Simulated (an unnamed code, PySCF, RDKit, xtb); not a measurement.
# Which structure has the formula BGeH3F2?

Given the formula BGeH3F2 and nothing else, which arrangement of the atoms is the most stable in the gas at 298.15 K, and what are its properties?

The funnel: GFN2-xTB relaxations, single points with a density functional, relaxations at r2SCAN-D4/def2-SVP, harmonic vibrations, and a last energy at a higher level. All values are calculated.

7 further runs of the same task are left out: 7 set aside as unsound or not needed.

## 1. Possible bonding patterns

All bonding patterns within simple valence rules are listed by program: one Lewis structure each, at most two rings and one unusual centre or charged pair. O–O, O–halogen and N–halogen bonds and N–N–N chains are not drawn. That gives 6 candidates.

| label | SMILES | spin |
| --- | --- | --- |
| c025 | F[B](F)[GeH3] | singlet |
| c079 | F[BH][GeH2][F] | singlet |
| c147 | F[BH-](F)[GeH2+] | singlet |
| c515 | F[BH2-][GeH+][F] | singlet |
| c938 | [BH3-][Ge+]([F])[F] | singlet |
| c965 | [BH2][GeH]([F])[F] | singlet |

Candidates are built by distance geometry, with a force field where one applies, in up to four conformers (letters a to d). 6 starts with atoms placed at random are added, to find patterns that the rules miss.

## 2. Search with GFN2-xTB

All 14 starts are relaxed the same way. One of them, c938a (enumerated, embedded by distance geometry), in full:

The input, start.xyz:

```xyz
7
c938a
B     -0.432015     0.666280     0.896150
F     -0.215263    -2.276897    -0.433398
F     -1.209454    -2.114169     2.315689
Ge    -0.989767    -1.480475     0.837715
H     -1.070392     1.361813     0.161259
H     -0.682758     0.894287     2.031277
H      0.717123     0.842463     0.607669
```

Launch:

```bash
xtb start.xyz --gfn 2 --opt
```

Standard output, cut to the lines that bear on the results:

```text
* xtb version 6.7.1
[...]
          :  # basis functions                  25          :
[...]
          :  # electrons                        24          :
[...]
          :  Hamiltonian                  GFN2-xTB          :
[...]
          :  net charge                          0          :
          :  unpaired electrons                  0          :
[...]
   *** convergence criteria satisfied after 15 iterations ***
[...]
   *** GEOMETRY OPTIMIZATION CONVERGED AFTER 12 ITERATIONS ***
[...]
   *** convergence criteria satisfied after 3 iterations ***
[...]
         ::                     SUMMARY                     ::
         :::::::::::::::::::::::::::::::::::::::::::::::::::::
         :: total energy             -14.286111783027 Eh    ::
         :: gradient norm              0.000803289745 Eh/a0 ::
         :: HOMO-LUMO gap              4.108090648593 eV    ::
         ::.................................................::
         :: SCC energy               -14.324800806549 Eh    ::
         :: -> isotropic ES            0.013550994233 Eh    ::
         :: -> anisotropic ES          0.005158121280 Eh    ::
         :: -> anisotropic XC         -0.001414550144 Eh    ::
         :: -> dispersion             -0.002944048258 Eh    ::
         :: repulsion energy           0.038689023522 Eh    ::
         :: add. restraining           0.000000000000 Eh    ::
         :: total charge               0.000000000000 e     ::
         :::::::::::::::::::::::::::::::::::::::::::::::::::::
[...]
        12        2.0000           -0.4645981             -12.6424 (HOMO)
        13                         -0.3136285              -8.5343 (LUMO)
[...]
     #   Z          covCN         q      C6AA      α(0)
     1   5 B        3.012     0.213    18.013     7.080
     2   9 F        0.710    -0.286    12.168     4.119
     3   9 F        0.711    -0.285    12.162     4.118
     4  32 Ge       1.615     0.537   242.988    32.624
     5   1 H        0.940    -0.059     4.302     3.243
     6   1 H        0.940    -0.058     4.300     3.242
     7   1 H        0.939    -0.063     4.431     3.291
[...]
     #   Z sym  total        # sym  WBO       # sym  WBO       # sym  WBO
 ---------------------------------------------------------------------------
     1   5 B    3.084 --     5 H    0.966     6 H    0.963     7 H    0.958
                             4 Ge   0.133
     2   9 F    1.241 --     4 Ge   1.178
     3   9 F    1.242 --     4 Ge   1.181
     4  32 Ge   2.588 --     3 F    1.181     2 F    1.178     1 B    0.133
     5   1 H    0.997 --     1 B    0.966
     6   1 H    0.997 --     1 B    0.963
     7   1 H    0.996 --     1 B    0.958
 ---------------------------------------------------------------------------
[...]
molecular dipole:
                 x           y           z       tot (Debye)
 q only:       -0.260       1.435      -0.165
   full:       -0.364       1.552      -0.219       4.091
molecular quadrupole (traceless):
[...]
          | TOTAL ENERGY              -14.286111783027 Eh   |
          | GRADIENT NORM               0.000803289745 Eh/α |
          | HOMO-LUMO GAP               4.108090648593 eV   |
           -------------------------------------------------
[...]
```

## 3. Distinct minima at GFN2-xTB

13 of the 14 relaxations converged; 1 ended on a minimum already found. 12 distinct structures remain:

| label | start | SMILES after | spin | energy (kcal/mol) | note |
| --- | --- | --- | --- | --- | --- |
| c938a | drawn | [BH3].[F][Ge][F] ‡ | singlet | -5.7 | fell apart |
| c674 | random | [BH2]1[F][GeH][F]1 ‡ | singlet | 0.0 |  |
| c515b | drawn | [BH2][F].[F][GeH] ‡ | singlet | 9.5 | loosely bound |
| c515c | drawn | [BH2][F].[F][GeH] ‡ | singlet | 9.7 | fell apart |
| c559 | random | [F][BH2][F][GeH] ‡ | singlet | 14.5 |  |
| c147a | drawn | [F][BH]([F])[GeH2] ‡ | singlet | 23.4 |  |
| c025a | drawn | F[B](F)[GeH3] | singlet | 25.5 |  |
| c079a | drawn | F[BH][GeH2][F] | singlet | 29.9 |  |
| c965a | drawn | [BH2][GeH]([F])[F] | singlet | 32.0 |  |
| c794 | random | [BH2][Ge][F].[FH] ‡ | singlet | 62.3 | fell apart |
| c906 | random | [FH].[F][BH][GeH] ‡ | singlet | 73.5 | fell apart |
| c222 | random | [B][F].[F][GeH].[H][H] ‡ | singlet | 92.3 | fell apart |

‡ marks the bonded skeleton alone, with all bonds drawn single: no Lewis structure was assigned that passes a check against the bond lengths.

## 4. Single points on the low minima

A choice of the minima (the low ones first, few conformers of a pattern, up to a cap) and the lowest that fell apart get a single point at r2SCAN-D4/def2-SVP on the tight-binding geometry, and one at HF/STO-3G for comparison. The lowest singlets are also tried as triplets at the same geometry (label ending in t). The first, c674:

The input, input.yaml:

```yaml
crystal:
  periodic: [false, false, false]
  atoms:
    - {symbol: B, position_ang: [-0.376219, -0.746976, -0.620828]}
    - {symbol: F, position_ang: [0.411345, -0.797365, 0.663789]}
    - {symbol: F, position_ang: [-1.537517, 0.031587, -0.057471]}
    - {symbol: Ge, position_ang: [-0.877189, 0.297306, 1.929002]}
    - {symbol: H, position_ang: [-0.734385, -1.831704, -0.901704]}
    - {symbol: H, position_ang: [0.194441, -0.087892, -1.407800]}
    - {symbol: H, position_ang: [-0.109767, 1.648205, 1.407563]}
basis:
  gaussian:
    orbitals: def2-SVP
hamiltonian:
  xc: r2scan
  dispersion: d4
scf:
  lower_state_search: "off"
output:
  orbitals: {seedname: orbitals}
```

Launch:

```bash
dft run input.yaml --threads 2 --pin off --max-ram 4350MiB --events-out events.jsonl --progress --plain --runs-dir runs
```

Standard output, cut to the lines that bear on the results:

```text
Warning: RAYON_NUM_THREADS=2 ignored (pool sized by the plan → 2); use --threads N
Functional definition: r2SCAN
  name "r2SCAN"
[...]
975 factors; their error is unknown
[...]
mean field -62663.48025487 eV, -2302.8404245339 hartree, gradient 2.0e-6 eV, S^2 0.000000; 0 other end points of the search recorded, 0 dependent functions left out
reference -62663.48026433 eV, -2302.8404248818 hartree; 29, 29 occupied and 60, 60 virtual orbitals, 975 factors
Total energy: -62663.50758697 eV, -2302.8414289701 hartree
Checks for a lower state left out: stability, starts, cluster_reference, orbital_swaps, neighbouring_geometries, increment
```

Run time: 1.6 s. Hardware: 2 threads of AMD EPYC 7R43 (Zen 3), shared host.

Relative energies in kcal/mol, each column from its lowest structure that stays in one piece:

| label | SMILES | spin | GFN2-xTB | HF/STO-3G | r2SCAN-D4/def2-SVP |
| --- | --- | --- | --- | --- | --- |
| c025a | F[B](F)[GeH3] | singlet | 25.5 | 0.0 | 0.0 |
| c079a | F[BH][GeH2][F] | singlet | 29.9 | 52.0 | 33.1 |
| c147a | [F][BH]([F])[GeH2] ‡ | singlet | 23.4 | 76.9 | 34.5 |
| c674 | [BH2]1[F][GeH][F]1 ‡ | singlet | 0.0 | 53.2 | 36.7 |
| c559 | [F][BH2][F][GeH] ‡ | singlet | 14.5 | 85.0 | 38.7 |
| c965a | [BH2][GeH]([F])[F] | singlet | 32.0 | 94.7 | 52.5 |
| c515b | [BH2][F].[F][GeH] ‡ | singlet | 9.5 | 110.2 | 55.2 |
| c938a | [BH3].[F][Ge][F] ‡ | singlet | -5.7 | 120.8 | 55.8 |
| c147at | [F][BH]([F])[GeH2] ‡ | triplet | – | – | 78.8 |
| c079at | F[BH][GeH2][F] | triplet | – | – | 115.8 |
| c025at | F[B](F)[GeH3] | triplet | – | – | 128.0 |

‡ marks the bonded skeleton alone, with all bonds drawn single: no Lewis structure was assigned that passes a check against the bond lengths.

## 5. Relaxing the best candidates

3 candidates are relaxed at r2SCAN-D4/def2-SVP (chosen among the lowest in one piece). The first, c025a:

The input, input.yaml:

```yaml
crystal:
  periodic: [false, false, false]
  atoms:
    - {symbol: B, position_ang: [-1.133656, -1.284972, 1.268232]}
    - {symbol: F, position_ang: [-2.288265, -1.647875, 0.757645]}
    - {symbol: F, position_ang: [-0.686977, -2.105211, 2.191850]}
    - {symbol: Ge, position_ang: [-0.148127, 0.375019, 0.682517]}
    - {symbol: H, position_ang: [-0.940101, 1.624848, 0.854545]}
    - {symbol: H, position_ang: [1.131375, 0.610036, 1.404629]}
    - {symbol: H, position_ang: [0.206256, 0.371712, -0.764397]}
basis:
  gaussian: {orbitals: def2-SVP}
scf: {lower_state_search: "off"}
relax: {f_tol: 0.003}
hamiltonian: {xc: r2scan, dispersion: d4}
magnetization: {spin_polarized: false, initial_magnetization: 0}
```

Launch:

```bash
dft run input.yaml --threads 2 --pin off --max-ram 4350MiB --events-out events.jsonl --progress --plain --runs-dir runs
```

Standard output, cut to the lines that bear on the results:

```text
Warning: RAYON_NUM_THREADS=2 ignored (pool sized by the plan → 2); use --threads N
[...]
[... 2 set-up lines as earlier in the session ...]
[...]
975 factors; their error is unknown
[...]
mean field -62665.07493986 eV, -2302.8990281264 hartree, gradient 1.3e-6 eV, S^2 0.000000; 0 other end points of the search recorded, 0 dependent functions left out
[...]
reference -62665.07494902 eV, -2302.8990284631 hartree; 29, 29 occupied and 60, 60 virtual orbitals, 975 factors
relax step   1: F+E_penalty+E_count = -62665.09988845 eV  Δ(F+E_penalty+E_count) = +0.000e0 eV  max|allowed force component| = 9.059e-1 eV/Å  Δτ_max = 0.0000 Å  (14 SCF iters, accepted)
[...]
relax step   6: F+E_penalty+E_count = -62665.22088889 eV  Δ(F+E_penalty+E_count) = -1.509e-4 eV  max|allowed force component| = 3.647e-3 eV/Å  Δτ_max = 0.0051 Å  (13 SCF iters, accepted)
[...]
relax step   7: F+E_penalty+E_count = -62665.22089897 eV  Δ(F+E_penalty+E_count) = -1.008e-5 eV  max|allowed force component| = 2.124e-3 eV/Å  Δτ_max = 0.0020 Å  (12 SCF iters, accepted)
Total energy: -62665.22090820 eV, -2302.9043923639 hartree
Atom 0 at    -1.137447    -1.295521     1.273730 Å, force     0.000794     0.000350     0.000268 eV/Å
Atom 1 at    -2.298402    -1.623286     0.731187 Å, force     0.000850     0.000904    -0.000156 eV/Å
Atom 2 at    -0.668836    -2.106948     2.205966 Å, force    -0.000549    -0.001242     0.000613 eV/Å
Atom 3 at    -0.125241     0.407246     0.673775 Å, force     0.001807    -0.000349     0.001616 eV/Å
Atom 4 at    -1.010242     1.645031     0.883063 Å, force    -0.000779     0.000862     0.000002 eV/Å
Atom 5 at     1.182268     0.594409     1.452725 Å, force    -0.002124    -0.000489    -0.001126 eV/Å
Atom 6 at     0.198405     0.322626    -0.825424 Å, force     0.000001    -0.000037    -0.001218 eV/Å
Dipole moment:     0.060812     0.100580    -0.034663 e Å
Checks for a lower state left out: stability, starts, cluster_reference, orbital_swaps, neighbouring_geometries, increment
```

Run time: 12 s. Hardware: 2 threads of AMD EPYC 7R43 (Zen 3), shared host.

Energy change by step (eV): 0.0000, -0.1142, -0.1204, -0.1195, -0.1209, -0.1210, -0.1210.

After the run. Bond lengths: B1–F2 1.323 Å, B1–F3 1.322 Å, B1–Ge4 2.070 Å, Ge4–H5 1.536 Å, Ge4–H6 1.533 Å, Ge4–H7 1.536 Å. Angles: F2–B1–F3 116.6°, F2–B1–Ge4 120.9°, F3–B1–Ge4 122.4°, B1–Ge4–H5 110.0°, B1–Ge4–H6 111.7°, B1–Ge4–H7 109.9°, H5–Ge4–H6 108.9°, H5–Ge4–H7 107.4°, H6–Ge4–H7 108.8°.

## 6. After refinement

| label | spin | r2SCAN-D4/def2-SVP (kcal/mol) | r2SCAN-D4/def2-SVP, relaxed (kcal/mol) | time | note |
| --- | --- | --- | --- | --- | --- |
| c025a | singlet | 0.0 | 0.0 | 12 s |  |
| c079a | singlet | 33.1 | 31.6 | 38 s |  |
| c147a | singlet | 34.5 | 32.5 | 23 s | rearranged to [F][BH]1[F][GeH2]1 ‡ |

‡ marks the bonded skeleton alone, with all bonds drawn single: no Lewis structure was assigned that passes a check against the bond lengths.

c025a: Bond lengths: B1–F2 1.323 Å, B1–F3 1.322 Å, B1–Ge4 2.070 Å, Ge4–H5 1.536 Å, Ge4–H6 1.533 Å, Ge4–H7 1.536 Å. Angles: F2–B1–F3 116.6°, F2–B1–Ge4 120.9°, F3–B1–Ge4 122.4°, B1–Ge4–H5 110.0°, B1–Ge4–H6 111.7°, B1–Ge4–H7 109.9°, H5–Ge4–H6 108.9°, H5–Ge4–H7 107.4°, H6–Ge4–H7 108.8°.

c079a: Bond lengths: B1–F2 1.318 Å, B1–Ge4 2.076 Å, F3–Ge4 1.754 Å, B1–H5 1.213 Å, Ge4–H6 1.540 Å, Ge4–H7 1.540 Å. Angles: F2–B1–Ge4 119.7°, B1–Ge4–F3 108.5°, F2–B1–H5 117.7°, Ge4–B1–H5 122.6°, B1–Ge4–H6 113.5°, B1–Ge4–H7 113.5°, F3–Ge4–H6 105.9°, F3–Ge4–H7 105.9°, H6–Ge4–H7 109.0°.

c147a: Bond lengths: B1–F2 1.447 Å, B1–F3 1.332 Å, B1–Ge4 2.224 Å, B1–H5 1.205 Å, Ge4–H6 1.559 Å, Ge4–H7 1.558 Å. Angles: F2–B1–F3 113.3°, F2–B1–Ge4 68.2°, F3–B1–Ge4 116.0°, F2–B1–H5 115.3°, F3–B1–H5 121.8°, Ge4–B1–H5 110.4°, B1–Ge4–H6 117.8°, B1–Ge4–H7 118.9°, H6–Ge4–H7 101.2°.

## 7. Harmonic analysis of the finalists

The lowest few in one piece go on as finalists. Harmonic vibrations at r2SCAN-D4/def2-SVP test each finalist and give the zero-point energy and the thermal terms. The first, c025a:

The input, input.yaml:

```yaml
crystal:
  periodic: [false, false, false]
  atoms:
    - symbol: B
      position_ang: [-1.137447, -1.295521, 1.273730]
    - symbol: F
      position_ang: [-2.298402, -1.623286, 0.731187]
    - symbol: F
      position_ang: [-0.668836, -2.106948, 2.205966]
    - symbol: Ge
      position_ang: [-0.125241, 0.407246, 0.673775]
    - symbol: H
      position_ang: [-1.010242, 1.645031, 0.883063]
    - symbol: H
      position_ang: [1.182268, 0.594409, 1.452725]
    - symbol: H
      position_ang: [0.198405, 0.322626, -0.825424]
basis:
  gaussian: {orbitals: def2-SVP}
magnetization: {spin_polarized: false, initial_magnetization: 0}
hamiltonian: {xc: r2scan, dispersion: d4}
scf: {lower_state_search: off}
phonons: {}
```

Launch:

```bash
dft run input.yaml --threads 2 --pin off --max-ram 4350MiB --events-out events.jsonl --progress --plain --runs-dir runs
```

Standard output, cut to the lines that bear on the results:

```text
Warning: RAYON_NUM_THREADS=2 ignored (pool sized by the plan → 2); use --threads N
[... 2 set-up lines as earlier in the session ...]
[...]
975 factors; their error is unknown
[...]
mean field -62665.19596366 eV, -2302.9034756689 hartree, gradient 2.0e-6 eV, S^2 0.000000; 0 other end points of the search recorded, 0 dependent functions left out
[...]
reference -62665.19597288 eV, -2302.9034760080 hartree; 29, 29 occupied and 60, 60 virtual orbitals, 975 factors
[...]
975 factors; their error is unknown
mean field -62665.19583443 eV, -2302.9034709198 hartree, gradient 1.2e-6 eV, S^2 0.000000; 0 other end points of the search recorded, 0 dependent functions left out
[...]
reference -62665.19584365 eV, -2302.9034712588 hartree; 29, 29 occupied and 60, 60 virtual orbitals, 975 factors
[...]
975 factors; their error is unknown
[...]
Total energy: -62665.22090824 eV, -2302.9043923654 hartree
Atom 0 at    -1.137447    -1.295521     1.273730 Å, force     0.000763     0.000330     0.000263 eV/Å
Atom 1 at    -2.298402    -1.623286     0.731187 Å, force     0.000858     0.000906    -0.000155 eV/Å
Atom 2 at    -0.668836    -2.106948     2.205966 Å, force    -0.000539    -0.001235     0.000615 eV/Å
Atom 3 at    -0.125241     0.407246     0.673775 Å, force     0.001825    -0.000327     0.001617 eV/Å
Atom 4 at    -1.010242     1.645031     0.883063 Å, force    -0.000782     0.000859     0.000002 eV/Å
Atom 5 at     1.182268     0.594409     1.452725 Å, force    -0.002123    -0.000494    -0.001127 eV/Å
Atom 6 at     0.198405     0.322626    -0.825424 Å, force    -0.000002    -0.000041    -0.001216 eV/Å
Dipole moment:     0.060812     0.100580    -0.034663 e Å
Vibrations: 14.04 185.38 300.00 343.39 516.45 599.57 612.11 808.38 887.64 893.72 1233.84 1392.91 2152.44 2155.81 2170.77 cm⁻¹, zero-point energy 0.884407 eV
Checks for a lower state left out: stability, starts, cluster_reference, orbital_swaps, neighbouring_geometries, increment
```

Wall time 59 s (2 threads of AMD EPYC 7R43 (Zen 3), shared host).

## 8. Thermal terms of the finalists

At 298.15 K and 1 atm, ideal gas, rigid rotor and harmonic oscillator:

| label | SMILES | spin | point group | lowest mode (cm⁻¹) | zero-point (kcal/mol) | G − E (kcal/mol) |
| --- | --- | --- | --- | --- | --- | --- |
| c025a | F[B](F)[GeH3] | singlet | Cs | 14 | 20.4 | 0.5 |
| c079a | F[BH][GeH2][F] | singlet | Cs | 77 | 20.7 | 1.6 |
| c147a | [F][BH]1[F][GeH2]1 ‡ | singlet | C1 | 145 | 20.6 | 1.6 |

Chiral structures get −RT ln 2 for their mirror image.

‡ marks the bonded skeleton alone, with all bonds drawn single: no Lewis structure was assigned that passes a check against the bond lengths.

## 9. Last filter: a higher level

Each finalist gets a single point at CCSD(T)/def2-TZVP.

c025a, CCSD(T)/def2-TZVP:

The input, input.yaml:

```yaml
crystal:
  periodic: [false, false, false]
  atoms:
    - {symbol: B, position_ang: [-1.137447, -1.295521, 1.273730]}
    - {symbol: F, position_ang: [-2.298402, -1.623286, 0.731187]}
    - {symbol: F, position_ang: [-0.668836, -2.106948, 2.205966]}
    - {symbol: Ge, position_ang: [-0.125241, 0.407246, 0.673775]}
    - {symbol: H, position_ang: [-1.010242, 1.645031, 0.883063]}
    - {symbol: H, position_ang: [1.182268, 0.594409, 1.452725]}
    - {symbol: H, position_ang: [0.198405, 0.322626, -0.825424]}
basis:
  gaussian:
    orbitals: def2-TZVP
correlation:
  method: ccsd_t
  frozen_orbitals: {F: 1, B: 1, Ge: 9, H: 0}
```

Launch:

```bash
dft run input.yaml --threads 2 --pin off --max-ram 4350MiB --events-out events.jsonl --progress --plain --runs-dir runs
```

Standard output, cut to the lines that bear on the results:

```text
Warning: RAYON_NUM_THREADS=2 ignored (pool sized by the plan → 2); use --threads N
Functional definition: HF
  name "HF"
[...]
1090 factors; integrals over basis functions are off by at most 1.1e-3 eV
[...]
mean field -62610.32116185 eV, -2300.8868638980 hartree, gradient 2.7e-6 eV, S^2 0.000000; 0 other end points of the search recorded, 0 dependent functions left out
12 core orbitals not correlated: weight in the atoms' cores, before any rotation towards them, 1.000 or more for the frozen orbitals, at most 0.000 for the correlated occupied ones
reference -62610.32116185 eV, -2300.8868638980 hartree; 17, 17 occupied and 130, 130 virtual orbitals, 1090 factors
second order -22.96271245 eV of doubles, -0.00000000 eV of singles
cycle   1  -22.78648636 eV  change    1.8e-1 eV  update   1.1e-1
[...]
cycle   9  -23.49059825 eV  change   -2.3e-5 eV  update   1.5e-5
perturbative correction -0.73358298 eV, -0.0269586774 hartree
Total energy: -62634.54534308 eV, -2301.7770861384 hartree
```

Run time: 51 s. Hardware: 2 threads of AMD EPYC 7R43 (Zen 3), shared host; peak memory 1.3 GiB.

## 10. c079a at CCSD(T)/def2-TZVP

The input, input.yaml:

```yaml
crystal:
  periodic: [false, false, false]
  atoms:
    - {symbol: B, position_ang: [-0.516152, -0.700993, 2.095190]}
    - {symbol: F, position_ang: [-1.386882, -0.177438, 2.934561]}
    - {symbol: F, position_ang: [-1.755511, 1.122447, -0.104897]}
    - {symbol: Ge, position_ang: [-0.501995, -0.084698, 0.112760]}
    - {symbol: H, position_ang: [0.252267, -1.535003, 2.526392]}
    - {symbol: H, position_ang: [0.815417, 0.592533, -0.309263]}
    - {symbol: H, position_ang: [-0.825324, -1.214649, -0.882738]}
basis:
  gaussian:
    orbitals: def2-TZVP
correlation:
  method: ccsd_t
  frozen_orbitals: {F: 1, B: 1, Ge: 9, H: 0}
```

Launch:

```bash
dft run input.yaml --threads 2 --pin off --max-ram 4350MiB --events-out events.jsonl --progress --plain --runs-dir runs
```

Standard output, cut to the lines that bear on the results:

```text
Warning: RAYON_NUM_THREADS=2 ignored (pool sized by the plan → 2); use --threads N
[... 2 set-up lines as earlier in the session ...]
[...]
1087 factors; integrals over basis functions are off by at most 8.7e-4 eV
[...]
mean field -62609.19120816 eV, -2300.8453388657 hartree, gradient 2.3e-6 eV, S^2 0.000000; 0 other end points of the search recorded, 0 dependent functions left out
12 core orbitals not correlated: weight in the atoms' cores, before any rotation towards them, 1.000 or more for the frozen orbitals, at most 0.000 for the correlated occupied ones
reference -62609.19120816 eV, -2300.8453388657 hartree; 17, 17 occupied and 130, 130 virtual orbitals, 1087 factors
second order -22.89753960 eV of doubles, -0.00000000 eV of singles
cycle   1  -22.70703390 eV  change    1.9e-1 eV  update   1.1e-1
[...]
cycle  10  -23.42447589 eV  change   -2.6e-5 eV  update   1.1e-5
perturbative correction -0.72581809 eV, -0.0266733227 hartree
Total energy: -62633.34150213 eV, -2301.7328457998 hartree
```

Wall time 49 s (2 threads of AMD EPYC 7R43 (Zen 3), shared host); peak memory 1.3 GiB.

[end of part 1 of 2]
